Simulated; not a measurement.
# C3N2: from a guess to a relaxed structure, part 3 of 4

The task: take a trial cell of C3N2 to zero force and stress.

DFT PBE, scalar-relativistic, plane waves, PAW. The steps go on from the part before.

### Step 6. Full relaxation

The end of the coarse run is made exact in the group found at a tolerance of 0.06 Å and reduced to its primitive cell.

File input.yaml:

```yaml
crystal:
  lattice:
    - [2.1235425382, 1.226027856, 2.4797541338]
    - [-2.1235425382, 1.226027856, 2.4797541338]
    - [0.0, -2.4520557121, 2.4797541338]
  atoms:
    - { symbol: C, position: [0.5, 0.1504181763, 0.8495818237] }
    - { symbol: C, position: [0.8495818237, 0.5, 0.1504181763] }
    - { symbol: C, position: [0.1504181763, 0.8495818237, 0.5] }
    - { symbol: "N", position: [0.1682853461, 0.1682853461, 0.1682853461] }
    - { symbol: "N", position: [0.8317146539, 0.8317146539, 0.8317146539] }
basis:
  ecutwfc: 420
kpoints:
  mp_grid: { grid: [12, 12, 12] }
hamiltonian:
  xc: pbe
scf:
  occupations: { method: gaussian, width: 0.1 }
output:
  forces: true
  stress: true
  eigenvalues: true
relax:
  adjacent_minimum: "off"
  f_tol: 0.01
  max_steps: 80
  cell: { stress_tol: 0.05 }
```

Run with:

```console
$ dft run input.yaml --threads 1 --pin off --max-ram 2560MiB --backend cpu --events-out ev --progress --plain --runs-dir out
```

What it wrote:

```text
Warning: RAYON_NUM_THREADS=1 ignored (pool sized by the plan → 1); use --threads N
Engine: dft, aarch64-unknown-linux-gnu
Pseudopotentials: kind: paw
Pseudopotential: C, paw, valence charge 4, recommended cutoff 420 eV (normal), C.paw
Pseudopotential: N, paw, valence charge 5, recommended cutoff 420 eV (normal), N.paw
Functional definition: PBE
  parameter kappa = 0.804
  parameter beta = 0.06672455060314922
  exchange = pbe_x(kappa = kappa, mu = beta*pi^2/3)
  correlation = pbe_c(beta = beta)
Crystal: 5 atoms, lattice volume = 38.737 Å³
Basis set: ecut = 420 eV, 753 PW (Γ), exchange–correlation on 48×48×48 points (8 copies of the dense FFT grid, shifted against one another)
Bands: 16, of which v1, the nominal top of the filled ones, is band 11 counted from 1 (10 counted from 0)
Symmetry: 6 space group operations
Space group: R32 (ITA 155), of the structure as read, at distance tolerance 3.4e-5 Å
k-points: 189 of 1728 (time reversal used)
Non-local potential: C, projectors of the file, l = 0: 2, l = 1: 2, l = 2: 1
Non-local potential: N, projectors of the file, l = 0: 2, l = 1: 2, l = 2: 1
PAW form: soft (Blöchl's): semilocal exchange-correlation on the pseudo side does not see the compensation charge
PAW one-centre angular grid: C, 110 points (default); XC on 64 Gauss nodes
PAW one-centre angular grid: N, 110 points (default); XC on 64 Gauss nodes
Initial density: superposition of atomic densities (neutral atoms: chi_scale 0, normalization atom), corrected by the library's trained network
Initial wavefunctions: pseudopotential atomic-orbital guess
Functional: x = pbe(κ = 0.804, μ = 0.2195149727645171), c = pbe(β = 0.06672455060314922)
SCF iter   1: F=—  HF=-1511.959513 eV  |F-HF|=—  |Δ(HF+E_count)|=         —  Δρ=1.33e-2  dr2=3.10e-2  ethr=1.77e-3  ⟨swp⟩=5.3  Hψ=15501  notcnv=0
preconditioner: auto → Kerker (q_TF=auto, 2.483 Å⁻¹)  [metal: Δε(μ)=0.012 eV  Ē_g=14.678 eV  σ=0.100 eV  W_gap=0.07  n_scr=12 (ndim 8)  ℏωp=28.0 eV  f_vac=0.000  D(μ)=2.62/eV (n_scr^D=20)]
SCF iter   2: F=—  HF=-1511.958259 eV  |F-HF|=—  |Δ(HF+E_count)|=   1.25e-3  Δρ=7.47e-3  dr2=1.01e-2  ethr=1.41e-4  ⟨swp⟩=1.0  Hψ=4536  notcnv=0
SCF iter   3: F=—  HF=-1511.958241 eV  |F-HF|=—  |Δ(HF+E_count)|=   1.81e-5  Δρ=7.62e-4  dr2=1.90e-4  ethr=4.59e-5  ⟨swp⟩=2.7  Hψ=5167  notcnv=0
SCF iter   4: F=—  HF=-1511.958356 eV  |F-HF|=—  |Δ(HF+E_count)|=   1.16e-4  Δρ=2.61e-4  dr2=2.34e-5  ethr=8.65e-7  ⟨swp⟩=2.9  Hψ=5055  notcnv=0  defer=1
SCF iter   5: F=—  HF=-1511.958439 eV  |F-HF|=—  |Δ(HF+E_count)|=   8.23e-5  Δρ=3.92e-5  dr2=6.49e-7  ethr=1.07e-7  ⟨swp⟩=2.9  Hψ=5387  notcnv=0  defer=1
SCF iter   6: F=-1511.958439 eV  HF=-1511.958439 eV  |F-HF|=3.69e-9  |Δ(HF+E_count)|=   3.73e-7  Δρ=8.62e-6  dr2=3.49e-8  ethr=4.55e-10  ⟨swp⟩=7.1  Hψ=14868  notcnv=0
SCF 1 converged in 6 iterations: F = -1511.958439 eV  dr2 = 3.49e-8
relax step   1: F+E_penalty+E_count = -1511.95843892 eV  Δ(F+E_penalty+E_count) = +0.000e0 eV  max|allowed force component| = 4.193e-2 eV/Å  Δτ_max = 0.0000 Å  P = +0.071 GPa  Ω = 38.737 Å³  (6 SCF iters, dr2 threshold 1.00e-7 eV, accepted)
Crystal: 5 atoms, lattice volume = 38.668 Å³
Initial density: handed on by an earlier stage of this run
Initial wavefunctions: those handed on with the density
iter 1 solved again at ethr=4.51e-7 eV; its pass at ethr=3.10e-3 eV (dr2=9.93e-5 eV) is discarded
SCF iter   1: F=—  HF=-1511.958897 eV  |F-HF|=—  |Δ(HF+E_count)|=         —  Δρ=6.96e-4  dr2=9.27e-5  ethr=4.51e-7  ⟨swp⟩=3.1  Hψ=22535  notcnv=0
preconditioner: auto → Kerker (q_TF=auto, 2.484 Å⁻¹)  [metal: Δε(μ)=0.007 eV  Ē_g=14.663 eV  σ=0.100 eV  W_gap=0.04  n_scr=12 (ndim 8)  ℏωp=28.0 eV  f_vac=0.000  D(μ)=2.60/eV (n_scr^D=20)]
SCF iter   2: F=—  HF=-1511.958948 eV  |F-HF|=—  |Δ(HF+E_count)|=   5.10e-5  Δρ=3.63e-4  dr2=2.45e-5  ethr=4.22e-7  ⟨swp⟩=1.2  Hψ=3243  notcnv=0
SCF iter   3: F=—  HF=-1511.958947 eV  |F-HF|=—  |Δ(HF+E_count)|=   1.21e-6  Δρ=4.81e-5  dr2=4.98e-7  ethr=1.11e-7  ⟨swp⟩=2.9  Hψ=5166  notcnv=0
iter 4 did not close the SCF: its close was put off for the readings that it lacked (scf_convergence_deferred on its scf_iter line)
SCF iter   4: F=-1511.958947 eV  HF=-1511.958947 eV  |F-HF|=5.97e-8  |Δ(HF+E_count)|=   3.70e-7  Δρ=1.31e-5  dr2=5.52e-8  ethr=2.26e-9  ⟨swp⟩=3.0  Hψ=5556  notcnv=0
iter 5 did not close the SCF: its close was put off for the readings that it lacked (scf_convergence_deferred on its scf_iter line)
SCF iter   5: F=-1511.958947 eV  HF=-1511.958947 eV  |F-HF|=4.24e-9  |Δ(HF+E_count)|=   6.73e-8  Δρ=3.31e-6  dr2=3.12e-9  ethr=2.51e-10  ⟨swp⟩=2.4  Hψ=5004  notcnv=0
SCF iter   6: F=-1511.958947 eV  HF=-1511.958947 eV  |F-HF|=6.59e-11  |Δ(HF+E_count)|=   4.98e-9  Δρ=5.10e-7  dr2=6.01e-11  ethr=1.42e-11  ⟨swp⟩=1.0  Hψ=8895  notcnv=0
SCF 2 converged in 6 iterations: F = -1511.958947 eV  dr2 = 6.01e-11
relax step   2: F+E_penalty+E_count = -1511.95894737 eV  Δ(F+E_penalty+E_count) = -5.085e-4 eV  max|allowed force component| = 3.348e-2 eV/Å  Δτ_max = 0.0035 Å  P = +0.089 GPa  Ω = 38.668 Å³  energy of the carried Pulay correction = +3.385e-4 eV  (6 SCF iters, dr2 threshold 4.87e-7 eV, accepted)
Crystal: 5 atoms, lattice volume = 38.662 Å³
iter 1 solved again at ethr=7.52e-8 eV; its pass at ethr=3.10e-3 eV (dr2=1.65e-5 eV) is discarded
SCF iter   1: F=—  HF=-1511.958989 eV  |F-HF|=—  |Δ(HF+E_count)|=         —  Δρ=3.06e-4  dr2=1.63e-5  ethr=7.52e-8  ⟨swp⟩=2.9  Hψ=21803  notcnv=0
preconditioner: auto → Kerker (q_TF=auto, 2.484 Å⁻¹)  [metal: Δε(μ)=0.008 eV  Ē_g=14.661 eV  σ=0.100 eV  W_gap=0.05  n_scr=12 (ndim 8)  ℏωp=28.0 eV  f_vac=0.000  D(μ)=2.61/eV (n_scr^D=20)]
SCF iter   2: F=—  HF=-1511.959048 eV  |F-HF|=—  |Δ(HF+E_count)|=   5.96e-5  Δρ=1.64e-4  dr2=4.63e-6  ethr=7.42e-8  ⟨swp⟩=1.0  Hψ=3024  notcnv=0
iter 3 did not close the SCF: its close was put off for the readings that it lacked (scf_convergence_deferred on its scf_iter line)
SCF iter   3: F=-1511.959048 eV  HF=-1511.959048 eV  |F-HF|=1.62e-8  |Δ(HF+E_count)|=   8.05e-7  Δρ=1.64e-5  dr2=4.04e-8  ethr=2.11e-8  ⟨swp⟩=2.9  Hψ=5032  notcnv=0
iter 4 did not close the SCF: its close was put off for the readings that it lacked (scf_convergence_deferred on its scf_iter line)
SCF iter   4: F=-1511.959048 eV  HF=-1511.959048 eV  |F-HF|=1.04e-9  |Δ(HF+E_count)|=   1.92e-8  Δρ=3.46e-6  dr2=3.31e-9  ethr=1.84e-10  ⟨swp⟩=2.8  Hψ=5294  notcnv=0
iter 5 did not close the SCF: its close was put off for the readings that it lacked (scf_convergence_deferred on its scf_iter line)
SCF iter   5: F=-1511.959048 eV  HF=-1511.959048 eV  |F-HF|=2.41e-10  |Δ(HF+E_count)|=   1.68e-9  Δρ=9.74e-7  dr2=2.90e-10  ethr=1.51e-11  ⟨swp⟩=2.9  Hψ=5436  notcnv=0
SCF iter   6: F=-1511.959048 eV  HF=-1511.959048 eV  |F-HF|=3.87e-12  |Δ(HF+E_count)|=  2.96e-10  Δρ=1.93e-7  dr2=9.60e-12  ethr=1.32e-12  ⟨swp⟩=1.0  Hψ=8733  notcnv=0
SCF 3 converged in 6 iterations: F = -1511.959048 eV  dr2 = 9.60e-12
relax step   3: F+E_penalty+E_count = -1511.95904757 eV  Δ(F+E_penalty+E_count) = -1.002e-4 eV  max|allowed force component| = 2.409e-3 eV/Å  Δτ_max = 0.0018 Å  P = +0.075 GPa  Ω = 38.662 Å³  energy of the carried Pulay correction = +3.699e-4 eV  (6 SCF iters, dr2 threshold 7.00e-8 eV, accepted)
Crystal: 5 atoms, lattice volume = 38.678 Å³
iter 1 solved again at ethr=1.33e-8 eV; its pass at ethr=3.10e-3 eV (dr2=2.93e-6 eV) is discarded
SCF iter   1: F=—  HF=-1511.958909 eV  |F-HF|=—  |Δ(HF+E_count)|=         —  Δρ=1.59e-4  dr2=3.23e-6  ethr=1.33e-8  ⟨swp⟩=2.8  Hψ=22345  notcnv=0
preconditioner: auto → Kerker (q_TF=auto, 2.483 Å⁻¹)  [metal: Δε(μ)=0.008 eV  Ē_g=14.659 eV  σ=0.100 eV  W_gap=0.05  n_scr=12 (ndim 8)  ℏωp=28.0 eV  f_vac=0.000  D(μ)=2.61/eV (n_scr^D=20)]
SCF iter   2: F=—  HF=-1511.958971 eV  |F-HF|=—  |Δ(HF+E_count)|=   6.18e-5  Δρ=8.62e-5  dr2=8.52e-7  ethr=1.33e-8  ⟨swp⟩=1.1  Hψ=3113  notcnv=0
iter 3 did not close the SCF: its close was put off for the readings that it lacked (scf_convergence_deferred on its scf_iter line)
SCF iter   3: F=-1511.958971 eV  HF=-1511.958971 eV  |F-HF|=2.37e-9  |Δ(HF+E_count)|=   1.29e-8  Δρ=1.03e-5  dr2=2.19e-8  ethr=3.87e-9  ⟨swp⟩=1.4  Hψ=3686  notcnv=0
iter 4 did not close the SCF: its close was put off for the readings that it lacked (scf_convergence_deferred on its scf_iter line)
SCF iter   4: F=-1511.958971 eV  HF=-1511.958971 eV  |F-HF|=1.21e-9  |Δ(HF+E_count)|=   5.25e-9  Δρ=2.68e-6  dr2=1.79e-9  ethr=9.97e-11  ⟨swp⟩=2.2  Hψ=5044  notcnv=0
iter 5 did not close the SCF: its close was put off for the readings that it lacked (scf_convergence_deferred on its scf_iter line)
SCF iter   5: F=-1511.958971 eV  HF=-1511.958971 eV  |F-HF|=4.98e-11  |Δ(HF+E_count)|=   1.38e-9  Δρ=4.10e-7  dr2=3.80e-11  ethr=8.12e-12  ⟨swp⟩=2.8  Hψ=5261  notcnv=0
SCF iter   6: F=-1511.958971 eV  HF=-1511.958971 eV  |F-HF|=3.41e-12  |Δ(HF+E_count)|=  5.46e-11  Δρ=8.24e-8  dr2=1.53e-12  ethr=1.00e-12  ⟨swp⟩=1.0  Hψ=6874  notcnv=0
SCF 4 converged in 6 iterations: F = -1511.958971 eV  dr2 = 1.53e-12
relax step   4: F+E_penalty+E_count = -1511.95897090 eV  Δ(F+E_penalty+E_count) = +7.666e-5 eV  max|allowed force component| = 6.111e-3 eV/Å  Δτ_max = 0.0008 Å  P = +0.015 GPa  Ω = 38.678 Å³  energy of the carried Pulay correction = +2.868e-4 eV  (6 SCF iters, dr2 threshold 3.32e-8 eV, accepted)
Initial wavefunctions: pseudopotential atomic-orbital guess (no wavefunctions were taken with the density)
iter 1 solved again at ethr=7.42e-8 eV; its pass at ethr=3.10e-3 eV (dr2=1.63e-5 eV) is discarded
SCF iter   1: F=—  HF=-1511.958516 eV  |F-HF|=—  |Δ(HF+E_count)|=         —  Δρ=2.25e-5  dr2=2.14e-8  ethr=7.42e-8  ⟨swp⟩=3.8  Hψ=23499  notcnv=0
SCF iter   2: F=—  HF=-1511.958578 eV  |F-HF|=—  |Δ(HF+E_count)|=   6.27e-5  Δρ=1.20e-5  dr2=5.72e-9  ethr=9.72e-11  ⟨swp⟩=2.2  Hψ=5217  notcnv=0
SCF iter   3: F=—  HF=-1511.958578 eV  |F-HF|=—  |Δ(HF+E_count)|=   1.03e-7  Δρ=9.66e-7  dr2=9.62e-11  ethr=2.60e-11  ⟨swp⟩=2.0  Hψ=5110  notcnv=0
iter 4 did not close the SCF: its close was put off for the readings that it lacked (scf_convergence_deferred on its scf_iter line)
SCF iter   4: F=-1511.958578 eV  HF=-1511.958578 eV  |F-HF|=8.19e-12  |Δ(HF+E_count)|=  2.94e-10  Δρ=1.89e-7  dr2=5.85e-12  ethr=1.00e-12  ⟨swp⟩=2.9  Hψ=5518  notcnv=0
iter 5 did not close the SCF: its close was put off for the readings that it lacked (scf_convergence_deferred on its scf_iter line)
SCF iter   5: F=-1511.958578 eV  HF=-1511.958578 eV  |F-HF|=2.27e-13  |Δ(HF+E_count)|=  1.02e-11  Δρ=2.61e-8  dr2=1.85e-13  ethr=1.00e-12  ⟨swp⟩=1.0  Hψ=3024  notcnv=0
iter 6 did not close the SCF: its close was put off for the readings that it lacked (scf_convergence_deferred on its scf_iter line)
SCF iter   6: F=-1511.958578 eV  HF=-1511.958578 eV  |F-HF|=2.27e-13  |Δ(HF+E_count)|=    0.00e0  Δρ=9.48e-9  dr2=3.07e-14  ethr=1.00e-12  ⟨swp⟩=1.0  Hψ=3024  notcnv=0
iter 7 did not close the SCF: its close was put off for the readings that it lacked (scf_convergence_deferred on its scf_iter line)
SCF iter   7: F=-1511.958578 eV  HF=-1511.958578 eV  |F-HF|=0.00e0  |Δ(HF+E_count)|=    0.00e0  Δρ=5.72e-9  dr2=7.73e-15  ethr=1.00e-12  ⟨swp⟩=1.0  Hψ=3024  notcnv=0
SCF iter   8: F=-1511.958578 eV  HF=-1511.958578 eV  |F-HF|=0.00e0  |Δ(HF+E_count)|=    0.00e0  Δρ=1.15e-9  dr2=2.44e-16  ethr=1.00e-12  ⟨swp⟩=1.7  Hψ=7005  notcnv=0
SCF 5 converged in 8 iterations: F = -1511.958578 eV  dr2 = 2.44e-16
relax step   5: F+E_penalty+E_count = -1511.95857840 eV  Δ(F+E_penalty+E_count) = +3.925e-4 eV  max|allowed force component| = 6.214e-3 eV/Å  Δτ_max = 0.0000 Å  P = +0.000 GPa  Ω = 38.678 Å³  stress off target by 7.37e-2 GPa  SCF on the basis re-selected at this cell (its energy is not comparable with the rows above)  (8 SCF iters)
basis re-selected at this cell: Δ(F+E_penalty+E_count) = +3.925e-4 eV, ΔP = -0.015 GPa vs the last step (what re-selecting the basis moved, of the pressure what is left beyond the Pulay correction that the steps carried, after the strain that the cell walked since its last selection, with what the two solves' SCF thresholds leave and, on support functions, any second-order correction that the steps lacked; it is no measure of the basis error at this ecutwfc). This SCF's stress stands 7.37e-2 GPa from its target on what of the cell is left free (relax.cell.stress_tol is 5.00e-2 GPa) and its largest allowed force component is 6.21e-3 eV/Å (relax.f_tol is 1.00e-2 eV/Å): not within both, so this SCF does not close the relaxation
Crystal: 5 atoms, lattice volume = 38.692 Å³
iter 1 solved again at ethr=3.22e-8 eV; its pass at ethr=3.10e-3 eV (dr2=7.09e-6 eV) is discarded
SCF iter   1: F=—  HF=-1511.958422 eV  |F-HF|=—  |Δ(HF+E_count)|=         —  Δρ=1.98e-4  dr2=5.36e-6  ethr=3.22e-8  ⟨swp⟩=3.3  Hψ=22241  notcnv=0
preconditioner: auto → Kerker (q_TF=auto, 2.483 Å⁻¹)  [metal: Δε(μ)=0.008 eV  Ē_g=14.659 eV  σ=0.100 eV  W_gap=0.04  n_scr=12 (ndim 8)  ℏωp=28.0 eV  f_vac=0.000  D(μ)=2.62/eV (n_scr^D=20)]
SCF iter   2: F=—  HF=-1511.958484 eV  |F-HF|=—  |Δ(HF+E_count)|=   6.21e-5  Δρ=1.13e-4  dr2=1.95e-6  ethr=2.44e-8  ⟨swp⟩=1.0  Hψ=3024  notcnv=0
SCF iter   3: F=—  HF=-1511.958484 eV  |F-HF|=—  |Δ(HF+E_count)|=   8.16e-8  Δρ=1.16e-5  dr2=3.71e-8  ethr=8.89e-9  ⟨swp⟩=2.7  Hψ=4923  notcnv=0
iter 4 did not close the SCF: its close was put off for the readings that it lacked (scf_convergence_deferred on its scf_iter line)
SCF iter   4: F=-1511.958484 eV  HF=-1511.958484 eV  |F-HF|=2.32e-11  |Δ(HF+E_count)|=   3.24e-8  Δρ=3.43e-6  dr2=3.61e-9  ethr=1.69e-10  ⟨swp⟩=2.1  Hψ=4953  notcnv=0
iter 5 did not close the SCF: its close was put off for the readings that it lacked (scf_convergence_deferred on its scf_iter line)
SCF iter   5: F=-1511.958484 eV  HF=-1511.958484 eV  |F-HF|=9.14e-11  |Δ(HF+E_count)|=   1.10e-9  Δρ=1.15e-6  dr2=3.36e-10  ethr=1.64e-11  ⟨swp⟩=2.8  Hψ=5342  notcnv=0
SCF iter   6: F=-1511.958484 eV  HF=-1511.958484 eV  |F-HF|=8.19e-12  |Δ(HF+E_count)|=  1.91e-10  Δρ=1.72e-7  dr2=7.93e-12  ethr=1.53e-12  ⟨swp⟩=1.8  Hψ=8891  notcnv=0
SCF 6 converged in 6 iterations: F = -1511.958484 eV  dr2 = 7.93e-12
relax step   6: F+E_penalty+E_count = -1511.95848396 eV  Δ(F+E_penalty+E_count) = +9.444e-5 eV  max|allowed force component| = 6.721e-4 eV/Å  Δτ_max = 0.0008 Å  P = +0.005 GPa  Ω = 38.692 Å³  energy of the carried Pulay correction = -1.117e-4 eV  (6 SCF iters, dr2 threshold 1.36e-8 eV, accepted)
iter 1 solved again at ethr=6.82e-8 eV; its pass at ethr=3.10e-3 eV (dr2=1.50e-5 eV) is discarded
SCF iter   1: F=—  HF=-1511.958500 eV  |F-HF|=—  |Δ(HF+E_count)|=         —  Δρ=5.80e-6  dr2=1.47e-9  ethr=6.82e-8  ⟨swp⟩=3.7  Hψ=23494  notcnv=0
eigensolver tolerance schedule: the retry pair's looser diagonalisation over-reported the residual by 10231.96 of it (diagonalisation noise at 0.29 of the residual, at the tolerance the schedule requests for it); recorded, not acted on — ethr = c·dr2/N_el stays at c = 1.0e-1
SCF iter   2: F=—  HF=-1511.958562 eV  |F-HF|=—  |Δ(HF+E_count)|=   6.22e-5  Δρ=3.06e-6  dr2=4.90e-10  ethr=6.67e-12  ⟨swp⟩=3.1  Hψ=6540  notcnv=0
SCF iter   3: F=—  HF=-1511.958562 eV  |F-HF|=—  |Δ(HF+E_count)|=   2.17e-9  Δρ=6.36e-7  dr2=6.21e-11  ethr=2.23e-12  ⟨swp⟩=2.0  Hψ=5112  notcnv=0
iter 4 did not close the SCF: its close was put off for the readings that it lacked (scf_convergence_deferred on its scf_iter line)
SCF iter   4: F=-1511.958562 eV  HF=-1511.958562 eV  |F-HF|=9.09e-13  |Δ(HF+E_count)|=  3.00e-11  Δρ=2.43e-7  dr2=9.90e-12  ethr=1.00e-12  ⟨swp⟩=1.0  Hψ=3024  notcnv=0
iter 5 did not close the SCF: its close was put off for the readings that it lacked (scf_convergence_deferred on its scf_iter line)
SCF iter   5: F=-1511.958562 eV  HF=-1511.958562 eV  |F-HF|=6.82e-13  |Δ(HF+E_count)|=  2.50e-12  Δρ=6.08e-8  dr2=5.05e-13  ethr=1.00e-12  ⟨swp⟩=1.0  Hψ=3024  notcnv=0
iter 6 did not close the SCF: its close was put off for the readings that it lacked (scf_convergence_deferred on its scf_iter line)
SCF iter   6: F=-1511.958562 eV  HF=-1511.958562 eV  |F-HF|=4.55e-13  |Δ(HF+E_count)|=  6.82e-13  Δρ=8.07e-9  dr2=1.34e-14  ethr=1.00e-12  ⟨swp⟩=1.0  Hψ=3024  notcnv=0
iter 7 did not close the SCF: its close was put off for the readings that it lacked (scf_convergence_deferred on its scf_iter line)
SCF iter   7: F=-1511.958562 eV  HF=-1511.958562 eV  |F-HF|=2.27e-13  |Δ(HF+E_count)|=  2.27e-13  Δρ=1.75e-9  dr2=6.75e-16  ethr=1.00e-12  ⟨swp⟩=1.0  Hψ=3024  notcnv=0
SCF iter   8: F=-1511.958562 eV  HF=-1511.958562 eV  |F-HF|=2.27e-13  |Δ(HF+E_count)|=  2.27e-13  Δρ=6.02e-10  dr2=1.17e-16  ethr=1.00e-12  ⟨swp⟩=1.2  Hψ=6856  notcnv=0
SCF 7 converged in 8 iterations: F = -1511.958562 eV  dr2 = 1.17e-16
relax step   7: F+E_penalty+E_count = -1511.95856196 eV  Δ(F+E_penalty+E_count) = -7.800e-5 eV  max|allowed force component| = 6.326e-4 eV/Å  Δτ_max = 0.0000 Å  P = +0.007 GPa  Ω = 38.692 Å³  stress off target by 8.86e-3 GPa  SCF on the basis re-selected at this cell (its energy is not comparable with the rows above)  (8 SCF iters)
basis re-selected at this cell: Δ(F+E_penalty+E_count) = -7.800e-5 eV, ΔP = +0.002 GPa vs the last step (what re-selecting the basis moved, of the pressure what is left beyond the Pulay correction that the steps carried, after the strain that the cell walked since its last selection, with what the two solves' SCF thresholds leave and, on support functions, any second-order correction that the steps lacked; it is no measure of the basis error at this ecutwfc). This SCF's stress stands 8.86e-3 GPa from its target on what of the cell is left free (relax.cell.stress_tol is 5.00e-2 GPa) and its largest allowed force component is 6.33e-4 eV/Å (relax.f_tol is 1.00e-2 eV/Å): within both
SCF converged after 8 iterations
Free energy (F): -1511.958562 eV
Harris-Foulkes:  -1511.958562 eV  (|F-HF|=2.27e-13)
Internal energy: -1511.945481 eV  (E = F + TS)
E sigma→0 (E₀):  -1511.952021 eV
Entropy (-TS):   -0.013081 eV (-2.616 meV/atom)
Fermi energy:    8.572209 eV
--- Per-component energies (eV) ---
  E_band       = -25.284716
  E_kinetic    = 526.698596
  E_local      = -765.925593  (includes V_loc(G=0)·N_el)
  E_nonlocal   = 172.784674
  E_hartree    = 211.223592
  E_xc         = -258.513358
  E_vxc        = -323.819460  (∫ρ·V_xc dr)
  E_paw        = -551.754902  (= ΣΔE_a)
  E_vpaw       = -57.470343  (= ΣTr[D̂ρ^β])
  E_aug_tail   = 0.000227  (compensation charges beyond the density's cutoff)
  E_ewald      = -846.458716
  E_smearing   = -0.013081  (= −TS)
  E_closure    = 0.000000  (closes the sum)
  Σ components = -1511.958562   (vs F -1511.958562, Δ=0.00e0)
--- Forces (eV/Å), atoms counted from 1 ---
  atom   1  C     -0.00031631     0.00054787     0.00000000
  atom   2  C     -0.00031631    -0.00054787    -0.00000000
  atom   3  C      0.00063262     0.00000000     0.00000000
  atom   4  N     -0.00000000    -0.00000000     0.00003483
  atom   5  N      0.00000000     0.00000000    -0.00003483
  max |Σ_I F_I| component: 1.71e-16 eV/Å
--- Stress (GPa, compression-positive) ---
        0.008857      -0.000000       0.000000
       -0.000000       0.008857       0.000000
        0.000000       0.000000       0.003200
  P = ⅓ Tr σ = 0.0070 GPa (0.070 kbar)
--- Band table (eV; the first three rows and the last of 189) ---
  k-point 0: bands = ["-14.3858", "-9.8920", "-5.1658", "-5.1658", "-1.5331", "-1.5331", "3.1128", "3.2951", "5.0050", "7.1389", "7.1389", "9.4930", "9.4930", "15.7461", "16.7928", "16.7928"]
  k-point 1: bands = ["-14.3373", "-9.9976", "-5.1985", "-5.0749", "-1.5840", "-1.4861", "3.0281", "3.3379", "4.9777", "6.9774", "7.4335", "9.2537", "9.5782", "15.5781", "16.6646", "16.9369"]
  k-point 2: bands = ["-14.1946", "-10.2881", "-5.2203", "-4.9059", "-1.6950", "-1.3565", "2.8803", "3.2549", "5.0852", "6.8540", "7.7075", "8.8609", "9.7422", "15.2251", "16.5155", "17.2005"]
  k-point 188: bands = ["-13.2019", "-10.4042", "-5.7346", "-5.7346", "-1.8149", "-1.8149", "-1.7936", "4.3848", "6.7473", "8.3466", "8.3466", "10.8048", "10.8048", "13.6499", "17.0173", "17.0173"]
--- Relaxed structure (5 steps of the walk, 5 accepted, 2 SCFs on fresh bases) ---
  F+E_penalty+E_count = -1511.95856196 eV   max|allowed force component| = 6.326e-4 eV/Å   (the final SCF, on the basis selected at the relaxed cell)
  cell:  # Å, volume = 38.6916 Å³
    - [2.124187457789908, 1.226400200547593, 2.4753729747802757]
    - [-2.124187457789908, 1.226400200547593, 2.4753729747802757]
    - [3.9564891912739795e-33, -2.4528004011450975, 2.475372974755548]
  atoms:
    - { symbol: C, position: [0.5, 0.1503794379598098, 0.8496205620401904] }
    - { symbol: C, position: [0.8496205620401903, 0.5, 0.15037943795980974] }
    - { symbol: C, position: [0.1503794379598099, 0.8496205620401904, 0.5000000000000001] }
    - { symbol: N, position: [0.16804515245415086, 0.16804515245415086, 0.16804515245415086] }
    - { symbol: N, position: [0.8319548475458493, 0.8319548475458493, 0.8319548475458493] }
```

Wall time 89 s (1 thread of Arm Neoverse V1, shared host); peak memory 0.41 GiB.

The steps of the relaxation:

```csv
step,energy from step 1 (eV/cell),largest force component (eV/Å),pressure (GPa),volume (Å³)
1,0.0000,0.0419,0.07,38.74
2,-0.0005,0.0335,0.09,38.67
3,-0.0006,0.0024,0.07,38.66
4,-0.0005,0.0061,0.01,38.68
5,-0.0001,0.0062,0.00,38.68
6,0.0000,0.0007,0.01,38.69
7,-0.0001,0.0006,0.01,38.69
```

Step 1 is the start. Steps 5, 7 each repeat the geometry before them on a plane-wave basis chosen anew, so the energy can jump there without any move.

Lengths and angles in the start's conventional setting:

|  | before | after | change |
| --- | --- | --- | --- |
| a (Å) | 4.247 | 4.248 | 0.0 % |
| b (Å) | 4.247 | 4.248 | 0.0 % |
| c (Å) | 7.439 | 7.426 | -0.2 % |
| volume (Å³/atom) | 7.75 | 7.74 | -0.1 % |
| shortest distance (Å) | 1.383 | 1.383 | 0.0 % |
| space group (0.01 Å) | R32 | R32 | same |

Forces and stress were held to the start's 6 operations: a distortion of lower symmetry was not tested.

(Continued in part 4 of 4.)
